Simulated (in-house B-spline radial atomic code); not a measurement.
# Rn⁵²⁺: excited configurations

How much energy does it take to promote electrons of Rn⁵²⁺ to other shells? Each configuration is solved by itself and compared with the reference.

Method: Dirac-Hartree-Fock, average of configuration, Fermi nucleus, basis-set limit. Code: in-house B-spline radial atomic code version 1.

**1. What is computed**

| Quantity | Value |
| --- | --- |
| element | radon (Z = 86) |
| charge | +52 |
| electrons | 34 |
| configuration | [Ar] 3d10 4s2 4p4 |
| Hamiltonian | Dirac-Coulomb |
| nucleus | Fermi, rms radius 5.691 fm |

Outer shells as boxes (Hund's rule):

[Ar] 3d10 4s2 4p4
```
[Ar] core
3d [↑↓][↑↓][↑↓][↑↓][↑↓]
4s [↑↓]
4p [↑↓][↑ ][↑ ]
```

The boxes draw the filling by Hund's rule, which heavy ions in jj coupling don't follow; these runs average over all states of the configuration.

Settings, as recorded:

```ini
Z = 86
electrons = 34.0
configuration = [Ar] 3d10 4s2 4p4
hamiltonian = dirac
method = hf
spin_polarised = False
nucleus = fermi
rms_radius = 5.6915
mass_number = 222
atomic_mass = 222.017576017
speed_of_light = 137.035999084
```

This reference run was done before. Its total energy is -21564.798922 hartree, and its levels are (the highest eight at most):

| orbital | occupation | energy (eV) | <r> (bohr) |
| --- | --- | --- | --- |
| 3s1/2 | 2 | -7232.20 | 0.1597 |
| 3p1/2 | 2 | -6917.29 | 0.1507 |
| 3p3/2 | 4 | -6261.32 | 0.1664 |
| 3d3/2 | 4 | -5769.49 | 0.1439 |
| 3d5/2 | 6 | -5632.08 | 0.1487 |
| 4s1/2 | 2 | -3440.92 | 0.3204 |
| 4p1/2 | 1.33333 | -3301.22 | 0.3157 |
| 4p3/2 | 2.66667 | -3084.70 | 0.3382 |

**2. [Ne] 3s2 3p5 3d10 4s2 4p4 7s1**

Changes to the settings of step 1:

```diff
@@ -2,3 +2,3 @@
 electrons = 34.0
-configuration = [Ar] 3d10 4s2 4p4
+configuration = [Ne] 3s2 3p5 3d10 4s2 4p4 7s1
 hamiltonian = dirac
```

From the run's result record (rounded, not every field):

```text
{
  "status": "converged",
  "scf [iteration, energy, orbital gradient]": [
    [1, -21217.9868436, 11.1],
    [2, -21359.1864256, 1.52],
    [3, -21361.1438789, 0.664],
    [4, -21361.5189056, 0.291],
    [5, -21361.6057432, 0.0368],
    [6, -21361.6072148, 0.000285],
    [7, -21361.6072149, 7.27e-06],
    [8, -21361.6072149, 1.01e-07]
  ],
  "energy [hartree]": {"total": -21361.6072149, "kinetic": 25652.1322394, "nuclear": -50567.9311997, "coulomb": 3845.08959838, "exact_exchange": -290.897852983},
  "breit [hartree]": {"gaunt": 30.99428, "retardation": -3.178145, "frequency_dependence": -0.6947449},
  "qed [hartree]": {"self_energy": 25.47823, "uehling": -5.768713, "wichmann_kroll": 0.2828557},
  "recoil [hartree]": 0.0331096,
  "total_with_corrections [hartree]": -21314.4603387,
  "orbitals [hartree, bohr; first row names the columns]": [
    ["name", "occ", "eps", "<r>"],
    ["1s1/2", 2.0, -3752.1795, 0.015041],
    ["2s1/2", 2.0, -777.7921, 0.062363],
    ["2p1/2", 2.0, -751.7097, 0.051019],
    ["2p3/2", 4.0, -650.06442, 0.060361],
    ["3s1/2", 2.0, -269.32867, 0.15921],
    ["3p1/2", 1.6667, -258.2327, 0.14979],
    ["3p3/2", 3.3333, -233.95421, 0.16528],
    ["3d3/2", 4.0, -216.06206, 0.14318],
    ["3d5/2", 6.0, -210.96721, 0.14787],
    ["4s1/2", 2.0, -128.69791, 0.31805],
    ["4p1/2", 1.3333, -123.5869, 0.31337],
    ["4p3/2", 2.6667, -115.46788, 0.33572],
    ["7s1/2", 1.0, -34.758379, 1.1455]
  ],
  "sum_r [bohr^k]": {"-1": 588.0862, "1": 6.171857, "2": 2.668798},
  "energy_minus_base [hartree]": 203.191707,
  "energy_minus_base_with_corrections [hartree]": 202.767434
}
```

It took 0.47 s on 1 thread, shared host.

energy_minus_base is the energy less that of the reference run.

Radial density 4πr²n(r) and radial functions P(r) = rR(r):

| r (bohr) | 4πr²n | 3p3/2 | 4p3/2 | 7s1/2 |
| --- | --- | --- | --- | --- |
| 0.00151 | 28.15 | 0.0206 | 0.0122 | 0.1322 |
| 0.00228 | 46.90 | 0.0435 | 0.0258 | 0.1676 |
| 0.00345 | 73.13 | 0.0907 | 0.0537 | 0.2025 |
| 0.00523 | 103.1 | 0.1847 | 0.1093 | 0.2250 |
| 0.00792 | 125.2 | 0.3606 | 0.2131 | 0.2131 |
| 0.0120 | 126.0 | 0.6612 | 0.3893 | 0.1363 |
| 0.0182 | 112.7 | 1.0972 | 0.6411 | -0.0277 |
| 0.0275 | 123.7 | 1.5352 | 0.8797 | -0.2394 |
| 0.0417 | 157.6 | 1.5723 | 0.8471 | -0.3382 |
| 0.0631 | 139.5 | 0.6095 | 0.1862 | -0.0898 |
| 0.0956 | 123.1 | -1.3328 | -0.9425 | 0.3881 |
| 0.145 | 131.1 | -2.6891 | -1.1297 | 0.2642 |
| 0.219 | 54.86 | -1.9790 | 0.6682 | -0.5377 |
| 0.332 | 29.74 | -0.5459 | 2.0712 | 0.0714 |
| 0.503 | 5.464 | -0.0396 | 1.0290 | 0.4865 |
| 0.762 | 0.7954 | -0.0003 | 0.1076 | -0.8653 |
| 1.15 | 1.314 | 0.0000 | 0.0015 | 1.1464 |
| 1.75 | 0.1924 | 0.0000 | 0.0000 | 0.4386 |
| 2.65 | 3.740e-05 | 0.0000 | 0.0000 | 0.0061 |
| 4.01 | 1.660e-11 | 0.0000 | 0.0000 | 0.0000 |

Clear maxima of the radial density (full grid of the record): 0.0097, 0.042, 0.12, 1.1 bohr.

X-ray form factor of the spherical density:

| sinθ/λ (1/Å) | f (electrons) |
| --- | --- |
| 0 | 34.000 |
| 0.1 | 33.808 |
| 0.2 | 33.283 |
| 0.3 | 32.548 |
| 0.4 | 31.731 |
| 0.6 | 30.061 |
| 0.8 | 28.205 |
| 1 | 26.044 |
| 1.4 | 21.746 |
| 1.8 | 18.116 |
| 2.5 | 13.441 |
| 4 | 7.462 |
| 6 | 4.704 |

**3. Run with [Ar] 3d10 4s2 4p3 7p1**

Changes to the settings of step 2:

```diff
@@ -2,3 +2,3 @@
 electrons = 34.0
-configuration = [Ne] 3s2 3p5 3d10 4s2 4p4 7s1
+configuration = [Ar] 3d10 4s2 4p3 7p1
 hamiltonian = dirac
```

Main fields:

```text
{
  "status": "converged",
  "scf [iteration, energy, orbital gradient]": [
    [1, -21340.5061568, 11.0],
    [2, -21479.3589404, 1.43],
    [3, -21481.426492, 0.624],
    [4, -21481.8190222, 0.273],
    [5, -21481.9085162, 0.0341],
    [6, -21481.9101658, 0.000202],
    [7, -21481.9101658, 7.39e-06],
    [8, -21481.9101658, 8.4e-08]
  ],
  "energy [hartree]": {"total": -21481.9101658, "kinetic": 25788.7728049, "nuclear": -50888.7854654, "coulomb": 3917.16535387, "exact_exchange": -299.062859115},
  "breit [hartree]": {"gaunt": 31.34065, "retardation": -3.22272, "frequency_dependence": -0.7078521},
  "qed [hartree]": {"self_energy": 25.48568, "uehling": -5.765202, "wichmann_kroll": 0.2827347},
  "recoil [hartree]": 0.03311707,
  "total_with_corrections [hartree]": -21434.4637628,
  "orbitals [hartree, bohr; first row names the columns]": [
    ["name", "occ", "eps", "<r>"],
    ["1s1/2", 2.0, -3748.5652, 0.015042],
    ["2s1/2", 2.0, -774.9264, 0.062394],
    ["2p1/2", 2.0, -748.75545, 0.05101],
    ["2p3/2", 4.0, -647.22242, 0.060347],
    ["3s1/2", 2.0, -267.90268, 0.15959],
    ["3p1/2", 2.0, -256.34038, 0.15053],
    ["3p3/2", 4.0, -232.18793, 0.1662],
    ["3d3/2", 4.0, -214.20843, 0.14376],
    ["3d5/2", 6.0, -209.14434, 0.1485],
    ["4s1/2", 2.0, -127.84399, 0.3194],
    ["4p1/2", 1.0, -122.91029, 0.31445],
    ["4p3/2", 2.0, -114.8924, 0.3368],
    ["7p1/2", 0.33333, -33.884333, 1.1566],
    ["7p3/2", 0.66667, -32.712605, 1.1987]
  ],
  "sum_r [bohr^k]": {"-1": 591.8169, "1": 6.060936, "2": 2.691635},
  "energy_minus_base [hartree]": 82.8887561,
  "energy_minus_base_with_corrections [hartree]": 82.7640104
}
```

It took 0.42 s on 1 thread, shared host.

**4. Configuration [Ar] 3d10 4s2 4p3 5f1**

Changes to the settings of step 3:

```diff
@@ -2,3 +2,3 @@
 electrons = 34.0
-configuration = [Ar] 3d10 4s2 4p3 7p1
+configuration = [Ar] 3d10 4s2 4p3 5f1
 hamiltonian = dirac
```

Main fields:

```text
{
  "status": "converged",
  "scf [iteration, energy, orbital gradient]": [
    [1, -21367.245371, 10.9],
    [2, -21505.9765167, 1.46],
    [3, -21508.1283136, 0.634],
    [4, -21508.5343308, 0.277],
    [5, -21508.6261121, 0.0352],
    [6, -21508.6278739, 0.000198],
    [7, -21508.6278739, 7.87e-06],
    [8, -21508.6278739, 7.33e-08]
  ],
  "energy [hartree]": {"total": -21508.6278739, "kinetic": 25813.5422875, "nuclear": -50975.1475864, "coulomb": 3952.37693384, "exact_exchange": -299.399508917},
  "breit [hartree]": {"gaunt": 31.32865, "retardation": -3.222181, "frequency_dependence": -0.7067235},
  "qed [hartree]": {"self_energy": 25.48164, "uehling": -5.764769, "wichmann_kroll": 0.2827106},
  "recoil [hartree]": 0.03315133,
  "total_with_corrections [hartree]": -21461.1953978,
  "orbitals [hartree, bohr; first row names the columns]": [
    ["name", "occ", "eps", "<r>"],
    ["1s1/2", 2.0, -3747.5364, 0.015042],
    ["2s1/2", 2.0, -773.82571, 0.062392],
    ["2p1/2", 2.0, -747.66656, 0.051008],
    ["2p3/2", 4.0, -646.12271, 0.060345],
    ["3s1/2", 2.0, -266.81705, 0.15963],
    ["3p1/2", 2.0, -255.24958, 0.15058],
    ["3p3/2", 4.0, -231.11176, 0.16625],
    ["3d3/2", 4.0, -213.11922, 0.14381],
    ["3d5/2", 6.0, -208.05768, 0.14856],
    ["4s1/2", 2.0, -126.93506, 0.31977],
    ["4p1/2", 1.0, -121.99583, 0.31488],
    ["4p3/2", 2.0, -114.0044, 0.33734],
    ["5f5/2", 0.42857, -59.962655, 0.54766],
    ["5f7/2", 0.57143, -59.720341, 0.5507]
  ],
  "sum_r [bohr^k]": {"-1": 592.8212, "1": 5.428818, "2": 1.468277},
  "energy_minus_base [hartree]": 56.171048,
  "energy_minus_base_with_corrections [hartree]": 56.0323754
}
```

It took 0.5 s on 1 thread, shared host.

**5. Configuration [Ar] 3d10 4s2 4p3 8g1**

Changes to the settings of step 4:

```diff
@@ -2,3 +2,3 @@
 electrons = 34.0
-configuration = [Ar] 3d10 4s2 4p3 5f1
+configuration = [Ar] 3d10 4s2 4p3 8g1
 hamiltonian = dirac
```

Main fields:

```text
{
  "status": "converged",
  "scf [iteration, energy, orbital gradient]": [
    [1, -21329.4096652, 10.9],
    [2, -21468.4737255, 1.45],
    [3, -21470.5868439, 0.632],
    [4, -21470.9866439, 0.276],
    [5, -21471.077402, 0.0347],
    [6, -21471.0791079, 0.0002],
    [7, -21471.0791079, 7.78e-06],
    [8, -21471.0791079, 7.68e-08]
  ],
  "energy [hartree]": {"total": -21471.0791079, "kinetic": 25776.1281913, "nuclear": -50856.6371279, "coulomb": 3908.37255463, "exact_exchange": -298.942726047},
  "breit [hartree]": {"gaunt": 31.31574, "retardation": -3.21846, "frequency_dependence": -0.7069407},
  "qed [hartree]": {"self_energy": 25.48353, "uehling": -5.7651, "wichmann_kroll": 0.2827267},
  "recoil [hartree]": 0.03311907,
  "total_with_corrections [hartree]": -21423.6544916,
  "orbitals [hartree, bohr; first row names the columns]": [
    ["name", "occ", "eps", "<r>"],
    ["1s1/2", 2.0, -3748.9237, 0.015042],
    ["2s1/2", 2.0, -775.22933, 0.062392],
    ["2p1/2", 2.0, -749.06737, 0.051008],
    ["2p3/2", 4.0, -647.52541, 0.060345],
    ["3s1/2", 2.0, -268.1477, 0.15958],
    ["3p1/2", 2.0, -256.58809, 0.15052],
    ["3p3/2", 4.0, -232.42953, 0.16618],
    ["3d3/2", 4.0, -214.46171, 0.14374],
    ["3d5/2", 6.0, -209.39545, 0.14848],
    ["4s1/2", 2.0, -128.05355, 0.31936],
    ["4p1/2", 1.0, -123.11964, 0.31443],
    ["4p3/2", 2.0, -115.09949, 0.33678],
    ["8g7/2", 0.44444, -22.285886, 1.592],
    ["8g9/2", 0.55556, -22.260797, 1.5942]
  ],
  "sum_r [bohr^k]": {"-1": 591.4431, "1": 6.468978, "2": 3.993722},
  "energy_minus_base [hartree]": 93.719814,
  "energy_minus_base_with_corrections [hartree]": 93.5732816
}
```

It took 0.64 s on 1 thread, shared host.

**6. Run with [Ar] 3d10 4s1 4p4 5p1**

Changes to the settings of step 5:

```diff
@@ -2,3 +2,3 @@
 electrons = 34.0
-configuration = [Ar] 3d10 4s2 4p3 8g1
+configuration = [Ar] 3d10 4s1 4p4 5p1
 hamiltonian = dirac
```

Main fields:

```text
{
  "status": "converged",
  "scf [iteration, energy, orbital gradient]": [
    [1, -21366.7829165, 11.3],
    [2, -21504.8821447, 1.55],
    [3, -21507.1203953, 0.675],
    [4, -21507.5391146, 0.294],
    [5, -21507.6326951, 0.0379],
    [6, -21507.6345844, 0.000196],
    [7, -21507.6345845, 4.39e-06],
    [8, -21507.6345845, 4.19e-08]
  ],
  "energy [hartree]": {"total": -21507.6345845, "kinetic": 25801.9263913, "nuclear": -50960.5968554, "coulomb": 3948.90852202, "exact_exchange": -297.872642393},
  "breit [hartree]": {"gaunt": 31.42139, "retardation": -3.24101, "frequency_dependence": -0.7177905},
  "qed [hartree]": {"self_energy": 25.38125, "uehling": -5.738688, "wichmann_kroll": 0.2815228},
  "recoil [hartree]": 0.03301882,
  "total_with_corrections [hartree]": -21460.2148834,
  "orbitals [hartree, bohr; first row names the columns]": [
    ["name", "occ", "eps", "<r>"],
    ["1s1/2", 2.0, -3747.3293, 0.015043],
    ["2s1/2", 2.0, -773.77252, 0.062408],
    ["2p1/2", 2.0, -747.64896, 0.051012],
    ["2p3/2", 4.0, -646.13491, 0.060351],
    ["3s1/2", 2.0, -266.86605, 0.1598],
    ["3p1/2", 2.0, -255.40284, 0.15056],
    ["3p3/2", 4.0, -231.26201, 0.16622],
    ["3d3/2", 4.0, -213.24307, 0.14382],
    ["3d5/2", 6.0, -208.18327, 0.14856],
    ["4s1/2", 1.0, -127.34108, 0.31941],
    ["4p1/2", 1.3333, -121.91449, 0.31468],
    ["4p3/2", 2.6667, -113.90164, 0.33729],
    ["5p1/2", 0.33333, -71.654456, 0.54019],
    ["5p3/2", 0.66667, -68.075179, 0.56967]
  ],
  "sum_r [bohr^k]": {"-1": 592.6515, "1": 5.448828, "2": 1.484513},
  "energy_minus_base [hartree]": 57.1643375,
  "energy_minus_base_with_corrections [hartree]": 57.0128898
}
```

Wall time 0.4 s (1 thread, shared host).

**7. All configurations in order**

| net move | configuration | energy above the reference (eV) | with Breit, QED, recoil (eV) | largest <r> (bohr) |
| --- | --- | --- | --- | --- |
| 4p → 5f | [Ar] 3d10 4s2 4p3 5f1 | 1528.49 | 1524.72 | 0.551 |
| 4s → 5p | [Ar] 3d10 4s1 4p4 5p1 | 1555.52 | 1551.40 | 0.570 |
| 4p → 7p | [Ar] 3d10 4s2 4p3 7p1 | 2255.52 | 2252.12 | 1.20 |
| 4p → 8g | [Ar] 3d10 4s2 4p3 8g1 | 2550.25 | 2546.26 | 1.59 |
| 3p → 7s | [Ne] 3s2 3p5 3d10 4s2 4p4 7s1 | 5529.13 | 5517.58 | 1.15 |

Quantum defects of the promoted electron, δ = n − ζ/√(−2ε) with ζ = 53 and ε its orbital energy in hartree:

| promotion | δ |
| --- | --- |
| 4p → 5f | 0.155 |
| 4s → 5p | 0.497 |
| 4p → 7p | 0.486 |
| 4p → 8g | 0.059 |
| 3p → 7s | 0.643 |

What this shows: At the bottom stands 4p → 5f (1528.49 eV), at the top 3p → 7s (5529.13 eV). 1 of them lies more than 2 % above the ionisation threshold that Koopmans' theorem gives (3084.70 eV), where such states can decay by emitting an electron. Of those tabulated, the defect is largest for 7s (0.64) and least for 8g (0.06); at this charge much of the defect is relativistic. Two partly filled shells share a symmetry and can mix in the average, which may lower the energy, for: 4s → 5p; 4p → 7p; 3p → 7s. These are averages over configurations, without correlation, not spectroscopic levels.
